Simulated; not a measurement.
# Ga2GeSe3: from a guess to a relaxed structure, part 2 of 3

The task: take a trial cell of Ga2GeSe3 to zero force and stress.

DFT PBE, scalar-relativistic, plane waves, PAW. The steps go on from the part before.

### 4 Another rough relaxation

The end of the coarse run is made exact in the group found at a tolerance of 0.06 Å and reduced to its primitive cell.

input.yaml

```yaml
crystal:
  lattice:
    - [5.0515732794, 0.0, 0.0]
    - [0.0, 5.0515732794, 0.0]
    - [0.0, 0.0, 6.2893331889]
  atoms:
    - { symbol: Ga, position: [0.5, 0.0, 0.9858578643] }
    - { symbol: Ga, position: [0.0, 0.5, 0.9858578643] }
    - { symbol: Ge, position: [0.5, 0.5, 0.7165413635] }
    - { symbol: Se, position: [0.5, 0.0, 0.5948134778] }
    - { symbol: Se, position: [0.0, 0.5, 0.5948134778] }
    - { symbol: Se, position: [0.0, 0.0, 0.1226796523] }
basis:
  ecutwfc: 420
kpoints:
  mp_grid: { grid: [4, 4, 4] }
hamiltonian:
  xc: pbe
scf:
  occupations: { method: gaussian, width: 0.1 }
  lower_state_search: "off"
output:
  forces: true
  stress: true
  eigenvalues: true
relax:
  adjacent_minimum: "off"
  f_tol: 0.04
  max_steps: 70
  cell: { stress_tol: 0.4 }
```

The run is started by

```console
dft run input.yaml --threads 1 --pin off --max-ram 2560MiB --backend cpu --events-out ev --progress --plain --runs-dir out
```

Log, cut to the lines that bear on the results:

```text
[...]
relax step   3: F+E_penalty+E_count = -28267.91076496 eV  Δ(F+E_penalty+E_count) = +4.398e-5 eV  max|allowed force component| = 2.604e-2 eV/Å  Δτ_max = 0.0000 Å  P = +0.011 GPa  Ω = 160.032 Å³  stress off target by 5.25e-2 GPa  SCF on the basis re-selected at this cell (its energy is not [...]
SCF converged after 3 iterations
Free energy (F): -28267.910765 eV
[...]
E sigma→0 (E₀):  -28267.905115 eV
[...]
    - [0.0, 5.044110879954638, 0.0]
    - [-1.78312765771532e-33, 0.0, 6.2897938761778915]
  atoms:
    - { symbol: Ga, position: [0.5, 0.0, 0.9856761427953178] }
    - { symbol: Ga, position: [2.9229434257999266e-34, 0.5, 0.9856761427953178] }
    - { symbol: Ge, position: [0.5, 0.5, 0.7150975127878989] }
    - { symbol: Se, position: [0.5, 0.0, 0.5938393214987174] }
    - { symbol: Se, position: [-1.270844967739103e-35, 0.5, 0.5938393214987174] }
    - { symbol: Se, position: [2.9229434257999274e-34, 0.0, 0.12643525862403032] }
```

Wall time 75 s (1 thread of Intel Xeon at 2.50GHz (Skylake/Cascade Lake), shared host); peak memory 0.49 GiB.

### 5 Relaxation on the finer mesh

The end of the coarse run is made exact in the group found at a tolerance of 0.06 Å and reduced to its primitive cell.

input.yaml

```yaml
crystal:
  lattice:
    - [5.04411088, 0.0, 0.0]
    - [0.0, 5.04411088, 0.0]
    - [0.0, 0.0, 6.2897938762]
  atoms:
    - { symbol: Ga, position: [0.5, 0.0, 0.9856761428] }
    - { symbol: Ga, position: [0.0, 0.5, 0.9856761428] }
    - { symbol: Ge, position: [0.5, 0.5, 0.7150975128] }
    - { symbol: Se, position: [0.5, 0.0, 0.5938393215] }
    - { symbol: Se, position: [0.0, 0.5, 0.5938393215] }
    - { symbol: Se, position: [0.0, 0.0, 0.1264352586] }
basis:
  ecutwfc: 420
kpoints:
  mp_grid: { grid: [8, 8, 6] }
hamiltonian:
  xc: pbe
scf:
  occupations: { method: gaussian, width: 0.1 }
output:
  forces: true
  stress: true
  eigenvalues: true
  write_density: true
  write_potential: true
  elf: true
  volumetric_format: npy
relax:
  adjacent_minimum: "off"
  f_tol: 0.01
  max_steps: 80
  cell: { stress_tol: 0.05 }
```

The run is started by

```console
dft run input.yaml --threads 1 --pin off --max-ram 2560MiB --backend cpu --events-out ev --progress --plain --runs-dir out
```

Log:

```text
Warning: RAYON_NUM_THREADS=1 ignored (pool sized by the plan → 1); use --threads N
Engine: dft, x86_64-unknown-linux-gnu
Pseudopotentials: kind: paw
Pseudopotential: Ga, paw, valence charge 13, recommended cutoff 420 eV (normal), Ga.paw
Pseudopotential: Ge, paw, valence charge 14, recommended cutoff 420 eV (normal), Ge.paw
Pseudopotential: Se, paw, valence charge 16, recommended cutoff 420 eV (normal), Se.paw
Functional definition: PBE
  parameter kappa = 0.804
  parameter beta = 0.06672455060314922
  exchange = pbe_x(kappa = kappa, mu = beta*pi^2/3)
  correlation = pbe_c(beta = beta)
Crystal: 6 atoms, lattice volume = 160.032 Å³
Basis set: ecut = 420 eV, 3145 PW (Γ), exchange–correlation on 72×72×90 points (8 copies of the dense FFT grid, shifted against one another)
Bands: 53, of which v1, the nominal top of the filled ones, is band 44 counted from 1 (43 counted from 0)
Symmetry: 8 space group operations
Space group: P4mm (ITA 99), of the structure as read, at distance tolerance 5.4e-5 Å
k-points: 60 of 384 (time reversal used)
Non-local potential: Ga, projectors of the file, l = 0: 2, l = 1: 2, l = 2: 3, l = 3: 1
Non-local potential: Ge, projectors of the file, l = 0: 2, l = 1: 2, l = 2: 3, l = 3: 1
Non-local potential: Se, projectors of the file, l = 0: 2, l = 1: 2, l = 2: 3, l = 3: 1
PAW form: soft (Blöchl's): semilocal exchange-correlation on the pseudo side does not see the compensation charge
PAW one-centre angular grid: Ga, 590 points (default); XC on 64 Gauss nodes
PAW one-centre angular grid: Ge, 590 points (default); XC on 64 Gauss nodes
PAW one-centre angular grid: Se, 590 points (default); XC on 64 Gauss nodes
Initial density: superposition of atomic densities (neutral atoms: chi_scale 0, normalization atom), corrected by the library's trained network
Initial wavefunctions: pseudopotential atomic-orbital guess
Functional: x = pbe(κ = 0.804, μ = 0.2195149727645171), c = pbe(β = 0.06672455060314922)
SCF iter   1: F=—  HF=-28267.958560 eV  |F-HF|=—  |Δ(HF+E_count)|=         —  Δρ=2.97e-3  dr2=3.18e-2  ethr=1.77e-3  ⟨swp⟩=6.0  Hψ=11180  notcnv=0  defer=9
preconditioner: auto → LDOS  [metal: Δε(μ)=0.077 eV  Ē_g=12.861 eV  σ=0.100 eV  W_gap=0.38  n_scr=36 (ndim 8)  ℏωp=20.3 eV  f_vac=0.118  D(μ)=2.74/eV (n_scr^D=14)  β→1.0]
SCF iter   2: F=—  HF=-28267.957133 eV  |F-HF|=—  |Δ(HF+E_count)|=   1.43e-3  Δρ=2.02e-3  dr2=1.67e-2  ethr=3.61e-5  ⟨swp⟩=3.0  Hψ=6550  notcnv=0  defer=173
SCF iter   3: F=—  HF=-28267.952680 eV  |F-HF|=—  |Δ(HF+E_count)|=   4.45e-3  Δρ=3.99e-4  dr2=6.07e-4  ethr=1.90e-5  ⟨swp⟩=2.7  Hψ=5406  notcnv=0  defer=173
SCF iter   4: F=—  HF=-28267.952612 eV  |F-HF|=—  |Δ(HF+E_count)|=   6.74e-5  Δρ=1.07e-4  dr2=2.40e-5  ethr=6.90e-7  ⟨swp⟩=2.0  Hψ=4450  notcnv=0  defer=173
SCF iter   5: F=—  HF=-28267.952609 eV  |F-HF|=—  |Δ(HF+E_count)|=   2.95e-6  Δρ=2.95e-5  dr2=2.18e-6  ethr=2.72e-8  ⟨swp⟩=2.0  Hψ=4760  notcnv=0  defer=160
SCF iter   6: F=—  HF=-28267.952611 eV  |F-HF|=—  |Δ(HF+E_count)|=   1.34e-6  Δρ=1.92e-5  dr2=5.33e-7  ethr=2.47e-9  ⟨swp⟩=2.0  Hψ=5498  notcnv=0  defer=160
SCF iter   7: F=-28267.952610 eV  HF=-28267.952610 eV  |F-HF|=1.65e-8  |Δ(HF+E_count)|=   1.69e-7  Δρ=3.58e-6  dr2=2.84e-8  ethr=1.14e-10  ⟨swp⟩=11.0  Hψ=22738  notcnv=0
SCF 1 converged in 7 iterations: F = -28267.952610 eV  dr2 = 2.84e-8
relax step   1: F+E_penalty+E_count = -28267.95261045 eV  Δ(F+E_penalty+E_count) = +0.000e0 eV  max|allowed force component| = 2.877e-1 eV/Å  Δτ_max = 0.0000 Å  P = -0.108 GPa  Ω = 160.032 Å³  (7 SCF iters, dr2 threshold 1.00e-7 eV, accepted)
[... from here on, the SCF cycles and remarks between the steps are left out ...]
relax step   2: F+E_penalty+E_count = -28267.99680275 eV  Δ(F+E_penalty+E_count) = -4.419e-2 eV  max|allowed force component| = 1.377e-1 eV/Å  Δτ_max = 0.1348 Å  P = +0.480 GPa  Ω = 160.900 Å³  energy of the carried Pulay correction = -1.134e-4 eV  (6 SCF iters, dr2 threshold 6.00e-7 eV, accepted)
relax step   3: F+E_penalty+E_count = -28268.00937968 eV  Δ(F+E_penalty+E_count) = -1.258e-2 eV  max|allowed force component| = 4.112e-2 eV/Å  Δτ_max = 0.0210 Å  P = +0.170 GPa  Ω = 163.563 Å³  energy of the carried Pulay correction = -4.575e-4 eV  (6 SCF iters, dr2 threshold 6.00e-7 eV, accepted)
relax step   4: F+E_penalty+E_count = -28268.01671560 eV  Δ(F+E_penalty+E_count) = -7.336e-3 eV  max|allowed force component| = 1.663e-2 eV/Å  Δτ_max = 0.0401 Å  P = +0.108 GPa  Ω = 167.916 Å³  energy of the carried Pulay correction = -1.008e-3 eV  (7 SCF iters, dr2 threshold 4.39e-7 eV, accepted)
relax step   5: F+E_penalty+E_count = -28268.01898366 eV  Δ(F+E_penalty+E_count) = -2.268e-3 eV  max|allowed force component| = 1.416e-2 eV/Å  Δτ_max = 0.0384 Å  P = +0.039 GPa  Ω = 171.998 Å³  energy of the carried Pulay correction = -1.511e-3 eV  (7 SCF iters, dr2 threshold 1.44e-7 eV, accepted)
relax step   6: F+E_penalty+E_count = -28268.01897209 eV  Δ(F+E_penalty+E_count) = +1.157e-5 eV  max|allowed force component| = 1.404e-2 eV/Å  Δτ_max = 0.0062 Å  P = -0.027 GPa  Ω = 172.802 Å³  energy of the carried Pulay correction = -1.609e-3 eV  (7 SCF iters, dr2 threshold 1.98e-8 eV, accepted)
relax step   7: F+E_penalty+E_count = -28268.01899389 eV  Δ(F+E_penalty+E_count) = -2.180e-5 eV  max|allowed force component| = 1.714e-3 eV/Å  Δτ_max = 0.0017 Å  P = -0.006 GPa  Ω = 172.856 Å³  energy of the carried Pulay correction = -1.615e-3 eV  (5 SCF iters, dr2 threshold 1.23e-8 eV, accepted)
relax step   8: F+E_penalty+E_count = -28268.02281698 eV  Δ(F+E_penalty+E_count) = -3.823e-3 eV  max|allowed force component| = 1.055e-3 eV/Å  Δτ_max = 0.0000 Å  P = +0.030 GPa  Ω = 172.856 Å³  stress off target by 1.04e-1 GPa  SCF on the basis re-selected at this cell (its energy is not comparable with the rows above)  (9 SCF iters)
relax step   9: F+E_penalty+E_count = -28268.02382293 eV  Δ(F+E_penalty+E_count) = -1.006e-3 eV  max|allowed force component| = 2.640e-4 eV/Å  Δτ_max = 0.0226 Å  P = +0.023 GPa  Ω = 175.384 Å³  energy of the carried Pulay correction = -3.245e-4 eV  (8 SCF iters, dr2 threshold 2.69e-8 eV, accepted)
relax step  10: F+E_penalty+E_count = -28268.02428256 eV  Δ(F+E_penalty+E_count) = -4.596e-4 eV  max|allowed force component| = 1.697e-2 eV/Å  Δτ_max = 0.0425 Å  P = +0.039 GPa  Ω = 180.151 Å³  energy of the carried Pulay correction = -1.030e-3 eV  (9 SCF iters, dr2 threshold 1.09e-8 eV, accepted)
relax step  11: F+E_penalty+E_count = -28268.02417472 eV  Δ(F+E_penalty+E_count) = +1.078e-4 eV  max|allowed force component| = 4.611e-3 eV/Å  Δτ_max = 0.0124 Å  P = +0.006 GPa  Ω = 181.735 Å³  energy of the carried Pulay correction = -1.294e-3 eV  (7 SCF iters, dr2 threshold 2.16e-8 eV, accepted)
relax step  12: F+E_penalty+E_count = -28268.02409994 eV  Δ(F+E_penalty+E_count) = +7.478e-5 eV  max|allowed force component| = 6.151e-4 eV/Å  Δτ_max = 0.0042 Å  P = +0.002 GPa  Ω = 182.237 Å³  energy of the carried Pulay correction = -1.381e-3 eV  (9 SCF iters, accepted)
relax step  13: F+E_penalty+E_count = -28268.02533439 eV  Δ(F+E_penalty+E_count) = -1.234e-3 eV  max|allowed force component| = 2.645e-4 eV/Å  Δτ_max = 0.0000 Å  P = -0.006 GPa  Ω = 182.237 Å³  stress off target by 9.17e-3 GPa  SCF on the basis re-selected at this cell (its energy is not comparable with the rows above)  (9 SCF iters)
basis re-selected at this cell: Δ(F+E_penalty+E_count) = -1.234e-3 eV, ΔP = -0.007 GPa vs the last step (what re-selecting the basis moved, of the pressure what is left beyond the Pulay correction that the steps carried, after the strain that the cell walked since its last selection, with what the two solves' SCF thresholds leave and, on support functions, any second-order correction that the steps lacked; it is no measure of the basis error at this ecutwfc). The dense FFT grid was sized anew with the basis: this SCF ran on 36×36×50 points, the steps before it on 36×36×48, so part of this shift can come from that change (see relax.cell in the input reference). This SCF's stress stands 9.17e-3 GPa from its target on what of the cell is left free (relax.cell.stress_tol is 5.00e-2 GPa) and its largest allowed force component is 2.65e-4 eV/Å (relax.f_tol is 1.00e-2 eV/Å): within both
SCF converged after 9 iterations
Free energy (F): -28268.025334 eV
Harris-Foulkes:  -28268.025334 eV  (|F-HF|=2.91e-11)
Internal energy: -28268.009210 eV  (E = F + TS)
E sigma→0 (E₀):  -28268.017272 eV
Entropy (-TS):   -0.016124 eV (-2.687 meV/atom)
Fermi energy:    5.061524 eV
--- Per-component energies (eV) ---
  E_band       = -1687.408292
  E_kinetic    = 690.161783
  E_local      = -17437.923053  (includes V_loc(G=0)·N_el)
  E_nonlocal   = -522.882410
  E_hartree    = 8260.993618
  E_xc         = -523.162845
  E_vxc        = -470.074845  (∫ρ·V_xc dr)
  E_paw        = -11725.546729  (= ΣΔE_a)
  E_vpaw       = -468.675409  (= ΣTr[D̂ρ^β])
  E_aug_tail   = -0.001761  (compensation charges beyond the density's cutoff)
  E_ewald      = -7009.647813
  E_smearing   = -0.016124  (= −TS)
  E_closure    = 0.000000  (closes the sum)
  Σ components = -28268.025334   (vs F -28268.025334, Δ=0.00e0)
--- Forces (eV/Å), atoms counted from 1 ---
  atom   1  Ga     0.00000000     0.00000000     0.00026436
  atom   2  Ga    -0.00000000     0.00000000     0.00026436
  atom   3  Ge     0.00000000     0.00000000    -0.00012885
  atom   4  Se    -0.00000000     0.00000000    -0.00010703
  atom   5  Se     0.00000000     0.00000000    -0.00010703
  atom   6  Se     0.00000000     0.00000000    -0.00018672
  max |Σ_I F_I| component: 9.06e-7 eV/Å
--- Stress (GPa, compression-positive) ---
       -0.009167      -0.000000       0.000000
       -0.000000      -0.009167      -0.000000
        0.000000      -0.000000       0.001672
  P = ⅓ Tr σ = -0.0056 GPa (-0.056 kbar)
--- Band table (eV; the first three rows and the last of 60) ---
  k-point 0: bands = ["-43.0369", "-43.0354", "-42.8815", "-42.8815", "-42.8295", "-42.5293", "-42.5284", "-42.5199", "-42.5199", "-42.4368", "-42.4344", "-42.3807", "-42.3807", "-42.3672", "-42.3665", "-19.8391", "-19.8139", "-19.7940", "-19.7940", "-19.7792", "-10.1052", "-9.9676", "-9.9288", "-9.9111", "-9.8814", "-9.8814", "-9.8658", "-9.8349", "-9.8318", "-9.8318", "-8.8644", "-7.8674", "-6.9634", "-2.3889", "0.0826", "0.0826", "0.3630", "0.6398", "1.3972", "1.3972", "2.9056", "3.6228", "4.0107", "4.4817", "4.4817", "6.5490", "6.7984", "6.7984", "9.3903", "10.3192", "10.3192", "10.5933", "10.7288"]
[... 3 lines left out ...]
--- Relaxed structure (11 steps of the walk, 11 accepted, 2 SCFs on fresh bases) ---
  F+E_penalty+E_count = -28268.02533439 eV   max|allowed force component| = 2.645e-4 eV/Å   (the final SCF, on the basis selected at the relaxed cell)
  cell:  # Å, volume = 182.2371 Å³
    - [4.990848993714801, 0.0, 4.151240304736388e-32]
    - [0.0, 4.990848993714801, 0.0]
    - [5.176421864732196e-32, 0.0, 7.316240400907807]
  atoms:
    - { symbol: Ga, position: [0.49999999999999994, 0.0, 0.9649803070337867] }
    - { symbol: Ga, position: [5.382036230686189e-33, 0.49999999999999994, 0.9649803070337867] }
    - { symbol: Ge, position: [0.49999999999999994, 0.49999999999999994, 0.7420381620658794] }
    - { symbol: Se, position: [0.49999999999999994, 0.0, 0.6234740590770914] }
    - { symbol: Se, position: [-8.034077140102081e-34, 0.49999999999999994, 0.6234740590770914] }
    - { symbol: Se, position: [3.014767560493743e-33, 0.0, 0.08161680571236428] }
```

Run time: 21 min. Hardware: 1 thread of Intel Xeon at 2.50GHz (Skylake/Cascade Lake), shared host; peak memory 0.74 GiB.

Step by step:

```
step  energy from step 1 (eV/cell)  largest force component (eV/Å)  pressure (GPa)  volume (Å³)
   1                        0.0000                          0.2877           -0.11       160.03
   2                       -0.0442                          0.1377            0.48       160.90
   3                       -0.0568                          0.0411            0.17       163.56
   4                       -0.0641                          0.0166            0.11       167.92
   5                       -0.0664                          0.0142            0.04       172.00
   6                       -0.0664                          0.0140           -0.03       172.80
   7                       -0.0664                          0.0017           -0.01       172.86
   8                       -0.0702                          0.0011            0.03       172.86
   9                       -0.0712                          0.0003            0.02       175.38
  10                       -0.0717                          0.0170            0.04       180.15
  11                       -0.0716                          0.0046            0.01       181.74
  12                       -0.0715                          0.0006            0.00       182.24
  13                       -0.0727                          0.0003           -0.01       182.24
```

Step 1 is the start. Steps 8, 13 each repeat the geometry before them on a plane-wave basis chosen anew, so the energy can jump there without any move.

|  | before | after | change |
| --- | --- | --- | --- |
| a (Å) | 5.044 | 4.991 | -1.1 % |
| b (Å) | 5.044 | 4.991 | -1.1 % |
| c (Å) | 6.290 | 7.316 | +16.3 % |
| volume (Å³/atom) | 26.67 | 30.37 | +13.9 % |
| shortest distance (Å) | 2.465 | 2.499 | +1.4 % |
| space group (0.01 Å) | P4mm | P4mm | same |

The end holds layers, chains or molecules that no bond joins, and this functional has no dispersion term, so the space between them comes out too large.

Forces and stress were held to the start's 8 operations: a distortion of lower symmetry was not tested.

Density in a lattice plane of the grid's cell (edges 4.99 and 7.32 Å, at 0.500 of the third edge), which holds Ga and Ge and Se.

Ten even steps from ' ' (0.00 e/Å³) to '@' (39.59 e/Å³):
```
@@--                          --
..                              
                                
              ..::..            
              --@@--            
..            ..==..            
##--                          --
##--                          --
..                              
                                
                                
                                
                                
                                
                                
                                
                                
                                
                                
++::                          ::
```
Columns run along the first of these edges and rows up along the second, over one cell in 16 and 20 even steps from the bottom left corner. Atoms in the plane (fractional): Ga at (0.00, 0.96), Ge at (0.50, 0.74), Se at (1.00, 0.62).

ELF in the same plane.

Ten even steps from ' ' (0.00) to '@' (0.84):
```
::  ::------++######++------::  
....::::--++##########++--::::..
----------++++++++++++++--------
****++========::..::========++**
%%%%##++====--      --====++##%%
####%%##++==--..  ..--==++##%%##
::==%%%%**++====--====++**%%%%==
::++%%%%**====++==++====**%%%%++
%%%%@@%%++----======----++%%@@%%
@@@@@@##==..............==##@@@@
@@@@%%++::              ::++%%@@
**++==::                  ::==++
                                
                                
                                
----::..                  ..::--
++++++==::              ::==++++
======++--..          ..--++====
::----====::..........::====----
    ::--------======--------::  
```
Columns run along the first of these edges and rows up along the second, over one cell in 16 and 20 even steps from the bottom left corner. Atoms in the plane (fractional): Ga at (0.00, 0.96), Ge at (0.50, 0.74), Se at (1.00, 0.62).

Both are smooth fields of the valence electrons: close to the nuclei they are not physical.

The highest ELF values outside the cores: 0.90 beside Se, off the lines to its neighbours, 1.0 Å from Se; 0.76 in the shell around Se, 0.8 Å from Se; 0.72 beside Ge, off the lines to its neighbours, 1.3 Å from Ge.

[end of part 2 of 3]
